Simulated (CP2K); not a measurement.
# C2H7NSSi (SMILES C1N[SiH2]CS1) at GFN1-xTB, part 2 of 2

CP2K 2026.2. Earlier steps stand in the parts before.

**3. The doublet cation at the same level**

The input, run.inp:

```
&FORCE_EVAL
  METHOD QUICKSTEP
  &DFT
    CHARGE 1
    MULTIPLICITY 2
    UKS T
    ! Quickstep
    &QS
      METHOD XTB
      EPS_DEFAULT 1.0E-10
      &XTB
        GFN_TYPE 1
        CHECK_ATOMIC_CHARGES F
      &END XTB
    &END QS
    ! no periodic images
    &POISSON
      PERIODIC NONE
      POISSON_SOLVER ANALYTIC
    &END POISSON
    ! SCF settings
    &SCF
      SCF_GUESS ATOMIC
      EPS_SCF 1.0E-06
      MAX_SCF 40
      &OT ON
        MINIMIZER CG
        PRECONDITIONER FULL_SINGLE_INVERSE
      &END OT
      &OUTER_SCF
        EPS_SCF 1.0E-06
        MAX_SCF 10
      &END OUTER_SCF
    &END SCF
    &PRINT
      &MOMENTS
        PERIODIC F
        REFERENCE COM
        MAX_MOMENT 1
      &END MOMENTS
      &MO_CUBES
        NLUMO 3
        NHOMO -1
        WRITE_CUBE F
      &END MO_CUBES
      &HIRSHFELD OFF
      &END HIRSHFELD
    &END PRINT
  &END DFT
  ! atoms, cell and kinds
  &SUBSYS
    ! box in angstrom
    &CELL
      ABC [angstrom] 13.7 14.1 13.4
      PERIODIC NONE
    &END CELL
    &COORD
      UNIT bohr
      C     -1.2358809     2.4740294    -0.5383830
      N     -0.6113264     1.4592465     1.8679943
      Si     1.1948738    -1.2045114     1.5690396
      C      0.8796675    -2.0375027    -1.7861691
      S     -1.8717737    -0.0170075    -2.8361010
      H     -3.0409473     3.7323981    -0.3734099
      H      0.2220428     3.7915465    -1.2850138
      H     -2.1578783     0.9165172     2.7045760
      H      0.2330032    -3.0564430     3.4704820
      H      3.9124890    -0.5000215     2.1837675
      H      2.3776534    -1.6419830    -2.9016745
      H      0.2433967    -4.0205813    -2.0110465
    &END COORD
    &TOPOLOGY
      &CENTER_COORDINATES
      &END CENTER_COORDINATES
    &END TOPOLOGY
  &END SUBSYS
  ! extra output
  &PRINT
    &FORCES ON
    &END FORCES
  &END PRINT
&END FORCE_EVAL

&GLOBAL
  PROJECT run
  RUN_TYPE ENERGY_FORCE
  PRINT_LEVEL MEDIUM
&END GLOBAL
```

On the command line:

```sh
OMP_NUM_THREADS=1 cp2k.psmp -i run.inp -o run.out
```

The program printed:

```text
CP2K| version string:                                       CP2K version 2026.2
 CP2K| Input file name                                                   run.inp

 GLOBAL| Basis set file name                                           BASIS_SET
 GLOBAL| Potential file name                                           POTENTIAL
 GLOBAL| Coordinate file name                                      __STD_INPUT__
 GLOBAL| Method name                                                        CP2K
 GLOBAL| Project name                                                        run
 GLOBAL| Run type                                                   ENERGY_FORCE
 GLOBAL| FFT library                                                       FFTW3
 GLOBAL| Diagonalization library                                       ScaLAPACK
 GLOBAL| Global print level                                               MEDIUM
 GLOBAL| Total number of message passing processes                             1
 GLOBAL| Number of threads for this process                                    1
 GLOBAL| CPU model name                                 Intel(R) Xeon(R) 6975P-C

 CELL| Volume [angstrom^3]:                                          2588.478000
 CELL| Vector a [angstrom]:      13.700     0.000     0.000   |a| =    13.700000
 CELL| Vector b [angstrom]:       0.000    14.100     0.000   |b| =    14.100000
 CELL| Vector c [angstrom]:       0.000     0.000    13.400   |c| =    13.400000
 CELL| Angle (b,c), alpha [degree]:                                    90.000000
 CELL| Angle (a,c), beta  [degree]:                                    90.000000
 CELL| Angle (a,b), gamma [degree]:                                    90.000000
 CELL| Numerically orthorhombic:                                             YES
 CELL| Periodicity                                                          NONE

 GENERATE|  Preliminary Number of Bonds generated:                             0
 GENERATE|  Achieved consistency in connectivity generation.

 xTB| Parameter file                                             xTB1_parameters
 xTB| Basis expansion STO-NG                                                   6
 xTB| Basis expansion STO-NG for Hydrogen                                      4
 xTB| Repulsive pair potential accuracy                               0.1000E-09
 xTB| Repulsive enhancement factor                                      0.000000
 xTB| Halogen interaction potential                                            T
 xTB| Halogen interaction potential cutoff radius                         20.000
 xTB| Nonbonded interactions                                                   F
 xTB| vdW potential type:                                              DFTD3(BJ)
 xTB| D3 Dispersion: Parameter                                         dftd3.dat
 xTB| Huckel constants ks kp kd                        1.850     2.250     2.000
 xTB| Huckel constants ksp k2sh                                  2.080     2.850
 xTB| Mataga-Nishimoto exponent                                            2.000
 xTB| Repulsion potential exponent                                         1.500
 xTB| Coordination number scaling kcn(s) kcn(p) kc     0.006    -0.003    -0.005
 xTB| Electronegativity scaling                                           -0.007
 xTB| Halogen potential scaling kxr kx2                          1.300     0.440
 xTB| SCC mixer:                                                       AUTO
 xTB| tblite accuracy:                                                 1.000E+00
 xTB| tblite SCC mixer damping:                                            0.400
 xTB| tblite SCC mixer iterations:                                           250
 xTB| tblite SCC mixer memory:                                               250
 xTB| tblite SCC mixer solver:                                         GVD
 xTB| tblite SCC mixer omega0:                                         1.000E-02
 xTB| tblite SCC mixer min weight:                                     1.000E+00
 xTB| tblite SCC mixer max weight:                                     1.000E+05
 xTB| tblite SCC mixer weight factor:                                  1.000E-02

 vdW POTENTIAL|                                                   Pair Potential
 vdW POTENTIAL|          DFT-D3 (Version 3.1)
 vdW POTENTIAL|          Potential Form: S. Grimme et al, JCP 132: 154104 (2010)
 vdW POTENTIAL|          BJ Damping: S. Grimme et al, JCC 32: 1456 (2011)
 vdW POTENTIAL|          Cutoff Radius [Bohr]:                             15.00
 vdW POTENTIAL|          s6 Scaling Factor:                               1.0000
 vdW POTENTIAL|          a1 Damping Factor:                               0.6300
 vdW POTENTIAL|          s8 Scaling Factor:                               2.4000
 vdW POTENTIAL|          a2 Damping Factor:                               5.0000
 vdW POTENTIAL|          Cutoff for CN calculation:                   0.1000E-05

 ATOMIC KIND INFORMATION

  1. Atomic kind: C                                     Number of atoms:       2

     Orbital Basis Set                                             Carbon_STO-6G

       Number of orbital shell sets:                                           2
       Number of orbital shells:                                               2
       Number of primitive Cartesian functions:                               12
       Number of Cartesian basis functions:                                    4
       Number of spherical basis functions:                                    4
       Norm type:                                                              2

[... 144 lines left out ...]
  Precond_solver : DEFAULT
  Line search    : 2PNT                : 2 energies, one gradient
  stepsize       :    0.08000000                  energy_gap     :    0.08000000
  eps_taylor     :   0.10000E-15                  max_taylor     :             4
  ----------------------------------- OT ---------------------------------------

  Step     Update method      Time    Convergence         Total energy    Change
  ------------------------------------------------------------------------------
     1 OT CG       0.80E-01    0.0     0.02993348       -16.1391408686 -1.61E+01
     - OT LS       0.13E+00    0.0                      -16.2021922778
     2 OT CG       0.13E+00    0.0     0.01583511       -16.2124421605 -7.33E-02
[... 57 lines of this table left out ...]
    31 OT CG       0.19E+00    0.0     0.00000098       -16.2371775917 -1.94E-10

  *** SCF run converged in    31 steps ***

  Core Hamiltonian energy:                                    -16.50336060498847
  Repulsive potential energy:                                   0.16443026630469
  Electronic energy:                                            0.10178857553452
  DFTB3 3rd order energy:                                       0.00502798963461
  Dispersion energy:                                           -0.00506381819759
  Correction for halogen bonding:                               0.00000000000000

  Total energy:                                               -16.23717759171225

  outer SCF iter =    1 RMS gradient =   0.98E-06 energy =        -16.2371775917
  outer SCF loop converged in   1 iterations or   61 steps

 MULLIKEN POPULATION ANALYSIS

 # Atom  Element  Kind  Atomic population (alpha,beta)   Net charge  Spin moment
      1   C          1           1.929318     1.910393     0.160289     0.018925
      4   C          1           2.058641     2.000995    -0.059636     0.057646
      2   N          2           2.791370     2.522677    -0.314047     0.268693
[... 8 lines of this table left out ...]
     12   H          5           0.447542     0.445546     0.106912     0.001997
 # Total charge and spin        15.000000    14.000000     1.000000

 TB_DIPOLE| Dipole type                                             non-periodic
 TB_DIPOLE| Ref. Point [Bohr]      12.15253487      13.34702863      11.93179656
 TB_DIPOLE| Moment [a.u.]           0.08117348      -0.17105651       0.40624429
 TB_DIPOLE| Moment [Debye]          0.20632239      -0.43478223       1.03256990
 TB_DIPOLE| Derivative [a.u.]       0.00000000       0.00000000       0.00000000

 -------------------------------------------------------------------------------
 ----                             MULTIGRID INFO                            ----
 -------------------------------------------------------------------------------
 total grid count     :          5852              cutoff [a.u.]            1.00

 PW_GRID| Information for grid number                                          2
 PW_GRID| Cutoff [a.u.]                                                      1.0
 PW_GRID| spherical cutoff:                                                   NO
 PW_GRID|   Bounds   1             -6       5                Points:          12
 PW_GRID|   Bounds   2             -6       5                Points:          12
 PW_GRID|   Bounds   3             -6       5                Points:          12
 PW_GRID| Volume element (a.u.^3)   10.11         Volume (a.u.^3)     17467.9156
 PW_GRID| Grid span                                                    FULLSPACE

 POISSON| Solver                                                        ANALYTIC
 POISSON| Periodicity                                                       NONE

  Eigenvalues of the occupied subspace spin            1
 ---------------------------------------------
      -1.11418158     -0.97199772     -0.84748355     -0.82892803
      -0.79604376     -0.76944033     -0.74712348     -0.74093389
      -0.71874133     -0.70606950     -0.67370343     -0.65121929
      -0.63832001     -0.63202906     -0.62363021
 Fermi Energy [eV] :  -16.969841

  Eigenvalues of the occupied subspace spin            2
 ---------------------------------------------
      -1.11418158     -0.97199772     -0.84748355     -0.82892803
      -0.79604376     -0.76944033     -0.74712348     -0.74093389
      -0.71874133     -0.70606950     -0.67370343     -0.65121929
      -0.63832001     -0.63202906
 Fermi Energy [eV] :  -17.198385

 ENERGY| Total FORCE_EVAL ( QS ) energy [hartree]            -16.237177591790967

 FORCES| Atomic forces [hartree/bohr]
 FORCES|   Atom     x               y               z               |f|
 FORCES|      1 -2.53392504E-02  6.15129805E-02 -9.07425363E-03   6.71436256E-02
 FORCES|      2  6.89657079E-03  1.23659015E-02 -2.27234426E-02   2.67737381E-02
 FORCES|      3  5.09678610E-02 -1.62270439E-02  4.16299187E-02   6.77797163E-02
[... 9 lines of this table left out ...]
 FORCES| Sum    -3.90312782E-16  5.20417043E-17  1.76941795E-16
 FORCES| Total atomic force                                       4.31695269E-16

 MEMORY| Estimated peak process memory [MiB]                                 205

 -------------------------------------------------------------------------------
 ----                             MULTIGRID INFO                            ----
 -------------------------------------------------------------------------------
 total grid count     :         17916              cutoff [a.u.]            1.00

 -------------------------------------------------------------------------------
 -                                                                             -
 -                                T I M I N G                                  -
 -                                                                             -
 -------------------------------------------------------------------------------
 SUBROUTINE                       CALLS  ASD         SELF TIME        TOTAL TIME
                                MAXIMUM       AVERAGE  MAXIMUM  AVERAGE  MAXIMUM
 CP2K                                 1  1.0    0.006    0.006    0.614    0.614
 qs_forces                            1  2.0    0.000    0.000    0.556    0.556
 qs_energies                          1  3.0    0.000    0.000    0.553    0.553
 scf_env_do_scf                       1  4.0    0.000    0.000    0.539    0.539
 scf_env_do_scf_inner_loop           61  5.0    0.004    0.004    0.524    0.524
 qs_scf_new_mos                      61  6.0    0.000    0.000    0.485    0.485
 qs_scf_loop_do_ot                   61  7.0    0.000    0.000    0.485    0.485
 ot_scf_mini                         61  8.0    0.001    0.001    0.454    0.454
 dbcsr_multiply_generic            2041 10.9    0.025    0.025    0.428    0.428
 ot_mini                             61  9.0    0.000    0.000    0.230    0.230
 make_m2s                          4082 11.9    0.013    0.013    0.210    0.210
 qs_ot_get_derivative                62 10.0    0.000    0.000    0.209    0.209
 qs_ot_get_p                        124  9.0    0.000    0.000    0.147    0.147
 make_images                       4082 12.9    0.030    0.030    0.133    0.133
 qs_ot_get_derivative_taylor         32 11.0    0.001    0.001    0.107    0.107
 -------------------------------------------------------------------------------

 -------------------------------------------------------------------------------
```

Wall time 1.5 s (1 thread of Intel Xeon 6975P-C (Granite Rapids), shared host); peak memory 0.2 GiB.

**4. Outcome**

The summary covers parts 1 to 2.

At GFN1-xTB:

| quantity | value |
| --- | --- |
| singlet C2H7NSSi: total energy | -16.74583 Eh |
| singlet C2H7NSSi: dipole moment (from atomic charges alone) | 0.39 D |
| singlet C2H7NSSi: HOMO energy | -10.52 eV |
| singlet C2H7NSSi: dispersion energy | -13.30 kJ/mol |
| singlet C2H7NSSi: largest force on an atom | 3.658 eV/Å |
| doublet cation: total energy | -16.23718 Eh |
| doublet cation: HOMO energy (highest over α and β) | -16.97 eV |
| doublet cation: dispersion energy | -13.30 kJ/mol |
| doublet cation: largest force on an atom | 4.147 eV/Å |
| vertical ionisation energy (to the doublet cation) | 13.841 eV |

In words: The vertical ionisation energy comes to 13.84 eV (319 kcal/mol). The largest force (singlet C2H7NSSi) is 3.66 eV/Å: the shape isn't a stationary point for this species at this level. xTB total energies overstate such differences by several eV unless an empirical shift is taken off; none is applied here. The dipole (singlet C2H7NSSi) comes from point charges on the atoms alone, without atomic dipoles, so it is partial.
